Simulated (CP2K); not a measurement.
# CH4O2SW (SMILES [CH3][W](=[O])([OH])=[S]): PM6, part 2 of 2

CP2K 2026.2. Earlier steps stand in the parts before.

## Step 3: The distorted shape at the same level

molecule.pdb

```
HETATM    1 C    MOL A   1      -0.369  -0.575  -1.124  1.00  0.00           C
HETATM    2 W    MOL A   1       0.640   0.299   0.556  1.00  0.00           W
HETATM    3 O    MOL A   1       1.962  -0.746   0.796  1.00  0.00           O
HETATM    4 O    MOL A   1      -0.649   0.593   1.861  1.00  0.00           O
HETATM    5 S    MOL A   1       1.395   2.158  -0.314  1.00  0.00           S
HETATM    6 H    MOL A   1      -1.283  -0.023  -1.433  1.00  0.00           H
HETATM    7 H    MOL A   1       0.290  -0.679  -2.013  1.00  0.00           H
HETATM    8 H    MOL A   1      -0.731  -1.583  -0.931  1.00  0.00           H
HETATM    9 H    MOL A   1      -1.250   0.696   2.582  1.00  0.00           H
END
```

gas.inp

```
&GLOBAL
   PROJECT gas
   RUN_TYPE ENERGY_FORCE
   PRINT_LEVEL MEDIUM
&END GLOBAL

&FORCE_EVAL
   METHOD QS
   &DFT
      CHARGE 0
      MULTIPLICITY 1
      &QS
         METHOD PM6
         EPS_DEFAULT 1.0E-10
         &SE
            &COULOMB
               CUTOFF [angstrom] 50
               RC_RANGE [angstrom] 0
            &END COULOMB
            &EXCHANGE
               CUTOFF [angstrom] 50
               RC_RANGE [angstrom] 0
            &END EXCHANGE
         &END SE
      &END QS
      &POISSON
         PERIODIC NONE
         POISSON_SOLVER ANALYTIC
      &END POISSON
      &SCF
         SCF_GUESS ATOMIC
         EPS_SCF 1.0E-06
         MAX_SCF 150
         ADDED_MOS 4
         &DIAGONALIZATION
            ALGORITHM STANDARD
         &END DIAGONALIZATION
         &MIXING
            METHOD DIRECT_P_MIXING
            ALPHA 0.4
         &END MIXING
         &SMEAR ON
            METHOD FERMI_DIRAC
            ELECTRONIC_TEMPERATURE [K] 300
         &END SMEAR
      &END SCF
      &PRINT
         &MOMENTS
            PERIODIC F
            REFERENCE COM
            MAX_MOMENT 1
         &END MOMENTS
         &MO ON
            ENERGIES T
            OCCUPATION_NUMBERS T
            NDIGITS 6
            &EACH
               QS_SCF 0
            &END EACH
            ADD_LAST NUMERIC
         &END MO
         &HIRSHFELD OFF
         &END HIRSHFELD
      &END PRINT
   &END DFT
   &SUBSYS
      &CELL
         ABC [angstrom] 11.2 11.7 12.6
         PERIODIC NONE
      &END CELL
      &TOPOLOGY
         COORD_FILE_NAME molecule.pdb
         COORD_FILE_FORMAT PDB
         CONN_FILE_FORMAT OFF
         &CENTER_COORDINATES
         &END CENTER_COORDINATES
      &END TOPOLOGY
   &END SUBSYS
   &PRINT
      &FORCES ON
      &END FORCES
   &END PRINT
&END FORCE_EVAL
```

Command:

```console
OMP_NUM_THREADS=1 cp2k.psmp gas.inp > gas.out
```

Standard output:

```text
CP2K| version string:                                       CP2K version 2026.2
 CP2K| Input file name                                                   gas.inp

 GLOBAL| Basis set file name                                           BASIS_SET
 GLOBAL| Potential file name                                           POTENTIAL
 GLOBAL| Coordinate file name                                       molecule.pdb
 GLOBAL| Method name                                                        CP2K
 GLOBAL| Project name                                                        gas
 GLOBAL| Run type                                                   ENERGY_FORCE
 GLOBAL| FFT library                                                       FFTW3
 GLOBAL| Diagonalization library                                       ScaLAPACK
 GLOBAL| Global print level                                               MEDIUM
 GLOBAL| Total number of message passing processes                             1
 GLOBAL| Number of threads for this process                                    1
 GLOBAL| CPU model name                                                  UNKNOWN

 CELL| Volume [angstrom^3]:                                          1651.104000
 CELL| Vector a [angstrom]:      11.200     0.000     0.000   |a| =    11.200000
 CELL| Vector b [angstrom]:       0.000    11.700     0.000   |b| =    11.700000
 CELL| Vector c [angstrom]:       0.000     0.000    12.600   |c| =    12.600000
 CELL| Angle (b,c), alpha [degree]:                                    90.000000
 CELL| Angle (a,c), beta  [degree]:                                    90.000000
 CELL| Angle (a,b), gamma [degree]:                                    90.000000
 CELL| Numerically orthorhombic:                                             YES
 CELL| Periodicity                                                          NONE

                                   2008 - 2015

 SEMIEMPIRICAL|                             Coulomb Integral cutoff/taper values
 SEMIEMPIRICAL| Cutoff [a.u.]                                             94.486
 SEMIEMPIRICAL| Taper  [a.u.]                                             94.486
 SEMIEMPIRICAL| Range  [a.u.]                                              0.000

 SEMIEMPIRICAL|                            Exchange Integral cutoff/taper values
 SEMIEMPIRICAL| Cutoff [a.u.]                                             94.486
 SEMIEMPIRICAL| Taper  [a.u.]                                             94.486
 SEMIEMPIRICAL| Range  [a.u.]                                              0.000

 ATOMIC KIND INFORMATION

  1. Atomic kind: C                                     Number of atoms:       1

     Orbital Basis Set                                             Carbon_STO-6G

       Number of orbital shell sets:                                           2
       Number of orbital shells:                                               2
       Number of primitive Cartesian functions:                               12
       Number of Cartesian basis functions:                                    4
       Number of spherical basis functions:                                    4
       Norm type:                                                              2

     AE Potential information for                                         Carbon
       Gaussian exponent of the core charge distribution:               3.373250
       Electronic configuration (s p d ...):                       2   2   0   0

  2. Atomic kind: W                                     Number of atoms:       1

     Orbital Basis Set                                           Tungsten_STO-6G

       Number of orbital shell sets:                                           3
       Number of orbital shells:                                               3
       Number of primitive Cartesian functions:                               18
       Number of Cartesian basis functions:                                   10
       Number of spherical basis functions:                                    9
       Norm type:                                                              2

     AE Potential information for                                       Tungsten
       Gaussian exponent of the core charge distribution:               1.183432
       Electronic configuration (s p d ...):                       2   0   4   0

  3. Atomic kind: O                                     Number of atoms:       2

     Orbital Basis Set                                             Oxygen_STO-6G

       Number of orbital shell sets:                                           2
       Number of orbital shells:                                               2
       Number of primitive Cartesian functions:                               12
       Number of Cartesian basis functions:                                    4
       Number of spherical basis functions:                                    4
       Norm type:                                                              2

     AE Potential information for                                         Oxygen
       Gaussian exponent of the core charge distribution:               3.753049
       Electronic configuration (s p d ...):                       2   4   0   0

  4. Atomic kind: S                                     Number of atoms:       1

     Orbital Basis Set                                             Sulfur_STO-6G

[... 97 lines left out ...]
  Step     Update method      Time    Convergence         Total energy    Change
  ------------------------------------------------------------------------------
     1 P_Mix/Diag. 0.40E+00    0.0     0.78260555       -33.8452462734 -3.38E+01
     2 P_Mix/Diag. 0.40E+00    0.0     0.50169514       -36.0915418167 -2.25E+00
     3 P_Mix/Diag. 0.40E+00    0.0     0.33920967       -37.7170936420 -1.63E+00
     4 P_Mix/Diag. 0.40E+00    0.0     0.23642972       -38.8102873669 -1.09E+00
     5 P_Mix/Diag. 0.40E+00    0.0     0.16609132       -39.5121736823 -7.02E-01
     6 P_Mix/Diag. 0.40E+00    0.0     0.11692625       -39.9510779748 -4.39E-01
     7 P_Mix/Diag. 0.40E+00    0.0     0.08243249       -40.2213905844 -2.70E-01
     8 DIIS/Diag.  0.39E-02    0.0     0.08381116       -40.3863892734 -1.65E-01
     9 DIIS/Diag.  0.12E-02    0.0     0.00893369       -40.6396062182 -2.53E-01
    10 DIIS/Diag.  0.17E-02    0.0     0.00583333       -40.6395348277  7.14E-05
    11 DIIS/Diag.  0.22E-02    0.0     0.01583413       -40.6394506543  8.42E-05
    12 DIIS/Diag.  0.94E-03    0.0     0.00433832       -40.6396449364 -1.94E-04
    13 DIIS/Diag.  0.69E-03    0.0     0.00315039       -40.6396668203 -2.19E-05
    14 DIIS/Diag.  0.47E-03    0.0     0.00342610       -40.6396744797 -7.66E-06
    15 DIIS/Diag.  0.24E-03    0.0     0.00170942       -40.6396785817 -4.10E-06
    16 DIIS/Diag.  0.13E-03    0.0     0.00082613       -40.6396793781 -7.96E-07
    17 DIIS/Diag.  0.69E-04    0.0     0.00056484       -40.6396795706 -1.93E-07
    18 DIIS/Diag.  0.29E-04    0.0     0.00010389       -40.6396796389 -6.83E-08
    19 DIIS/Diag.  0.23E-04    0.0     0.00015041       -40.6396796464 -7.51E-09
    20 DIIS/Diag.  0.12E-04    0.0     0.00008469       -40.6396796524 -6.02E-09
    21 DIIS/Diag.  0.60E-05    0.0     0.00003220       -40.6396796547 -2.24E-09
    22 DIIS/Diag.  0.39E-05    0.0     0.00002792       -40.6396796552 -5.20E-10
    23 DIIS/Diag.  0.21E-05    0.0     0.00002113       -40.6396796555 -2.41E-10
    24 DIIS/Diag.  0.68E-06    0.0     0.00000347       -40.6396796555 -8.71E-11
    25 DIIS/Diag.  0.46E-06    0.0     0.00000366       -40.6396796555 -6.16E-12
    26 DIIS/Diag.  0.19E-06    0.0     0.00000129       -40.6396796555 -4.19E-12
    27 DIIS/Diag.  0.13E-06    0.0     0.00000030       -40.6396796555 -6.11E-13

  *** SCF run converged in    27 steps ***

  Core-core repulsion energy [eV]:                           2063.68660387802402
  Core Hamiltonian energy [eV]:                             -1812.50559660730778
  Two-electron integral energy [eV]:                        -2714.08586037063105
  Electronic energy [eV]:                                   -3169.54852679262331
  Electronic entropic energy:                                  -0.00000000000000
  Fermi energy:                                                -0.02781165180632

  Total energy [eV]:                                        -1105.86192291459952

  Atomic reference energy [eV]:                              1108.58031255047445
  Heat of formation [kcal/mol]:                                62.68755919055619

 MO| EIGENVALUES AND OCCUPATION NUMBERS
 MO|
 MO|  Index      Eigenvalue [a.u.]        Eigenvalue [eV]             Occupation
 MO|      1              -1.131986             -30.802918               2.000000
 MO|      2              -1.028531             -27.987750               2.000000
 MO|      3              -0.959807             -26.117678               2.000000
[... 16 lines of this table left out ...]
 MO|     20               0.064370               1.751602               0.000000
 MO| Sum:                                                              32.000000
 MO| E(Fermi):           -0.027812 a.u.         -0.756794 eV
 MO| Band gap:            0.286675 a.u.          7.800824 eV

 POPULATION ANALYSIS

  # Atom   Element   Kind        Atomic population                    Net charge
       1      C         1                 4.359613                     -0.359613
       2      W         2                 5.560825                      0.439175
       3      O         3                 6.324539                     -0.324539
[... 5 lines of this table left out ...]
       9      H         5                 0.684847                      0.315153
 # Total charge                          32.000000                     -0.000000

 SE_DIPOLE| Dipole type                                             non-periodic
 SE_DIPOLE| Moment [a.u.]           1.89768151       0.41505386      -0.84862308
 SE_DIPOLE| Moment [Debye]          4.82342482       1.05496159      -2.15698450
 SE_DIPOLE| Derivative [a.u.]       0.00000000       0.00000000       0.00000000

 ENERGY| Total FORCE_EVAL ( QS ) energy [hartree]            -40.639679655548171

 FORCES| Atomic forces [hartree/bohr]
 FORCES|   Atom     x               y               z               |f|
 FORCES|      1 -1.38540094E-02 -2.09207143E-03 -1.28825643E-02   1.90334128E-02
 FORCES|      2 -7.08116869E-03  6.87410246E-02 -3.46406230E-02   7.73009972E-02
 FORCES|      3  3.38401382E-02 -3.68574408E-02  1.58835471E-02   5.24967901E-02
[... 6 lines of this table left out ...]
 FORCES| Sum    -1.08246745E-15 -8.32667268E-17 -1.66533454E-16
 FORCES| Total atomic force                                       1.09836356E-15

 MEMORY| Estimated peak process memory [MiB]                                 139

 -------------------------------------------------------------------------------
 ----                             MULTIGRID INFO                            ----
 -------------------------------------------------------------------------------
 total grid count     :          4422              cutoff [a.u.]            1.00

 -------------------------------------------------------------------------------
 -                                                                             -
 -                                T I M I N G                                  -
 -                                                                             -
 -------------------------------------------------------------------------------
 SUBROUTINE                       CALLS  ASD         SELF TIME        TOTAL TIME
                                MAXIMUM       AVERAGE  MAXIMUM  AVERAGE  MAXIMUM
 CP2K                                 1  1.0    0.004    0.004    0.080    0.080
 qs_forces                            1  2.0    0.000    0.000    0.067    0.067
 qs_energies                          1  3.0    0.000    0.000    0.063    0.063
 scf_env_do_scf                       1  4.0    0.000    0.000    0.060    0.060
 scf_env_do_scf_inner_loop           27  5.0    0.001    0.001    0.060    0.060
 qs_scf_new_mos                      27  6.0    0.000    0.000    0.040    0.040
 calculate_dm_sparse                 27  7.0    0.000    0.000    0.022    0.022
 cp_dbcsr_plus_fm_fm_t               27  8.0    0.000    0.000    0.021    0.021
 rebuild_ks_matrix                   28  6.9    0.000    0.000    0.018    0.018
 build_se_fock_matrix                28  7.9    0.000    0.000    0.018    0.018
 qs_ks_update_qs_env                 27  6.0    0.000    0.000    0.016    0.016
 dbcsr_multiply_generic              27  9.0    0.001    0.001    0.016    0.016
 build_fock_matrix_coulomb           28  8.9    0.004    0.004    0.011    0.011
 make_m2s                            54 10.0    0.001    0.001    0.008    0.008
 eigensolver_simple                  27  7.0    0.001    0.001    0.007    0.007
 -------------------------------------------------------------------------------

 -------------------------------------------------------------------------------
```

It took 0.46 s on 1 thread of Arm Neoverse N1, shared host; peak memory 0.14 GiB.

## Step 4: Results

This closing draws on all 2 parts.

At PM6:

```
                                                  quantity          value
                                 first shape: total energy   -40.63541 Eh
                                first shape: dipole moment         5.52 D
                                  first shape: HOMO energy       -7.66 eV
                                  first shape: LUMO energy        0.19 eV
                                first shape: HOMO–LUMO gap        7.84 eV
    first shape: heat of formation at this unrelaxed shape  65.4 kcal/mol
                     first shape: largest force on an atom     5.117 eV/Å
                             distorted shape: total energy   -40.63968 Eh
                            distorted shape: dipole moment         5.39 D
                              distorted shape: HOMO energy       -7.68 eV
                              distorted shape: LUMO energy        0.12 eV
                            distorted shape: HOMO–LUMO gap        7.80 eV
distorted shape: heat of formation at this unrelaxed shape  62.7 kcal/mol
                 distorted shape: largest force on an atom     3.975 eV/Å
                    energy change with the atoms displaced      -0.116 eV
```

In words: With the atoms displaced the energy falls by 0.12 eV (2.7 kcal/mol). The first shape isn't relaxed at this level, so the change isn't measured from a minimum. The largest force (first shape) is 5.12 eV/Å: the shape isn't a stationary point for this species at this level.
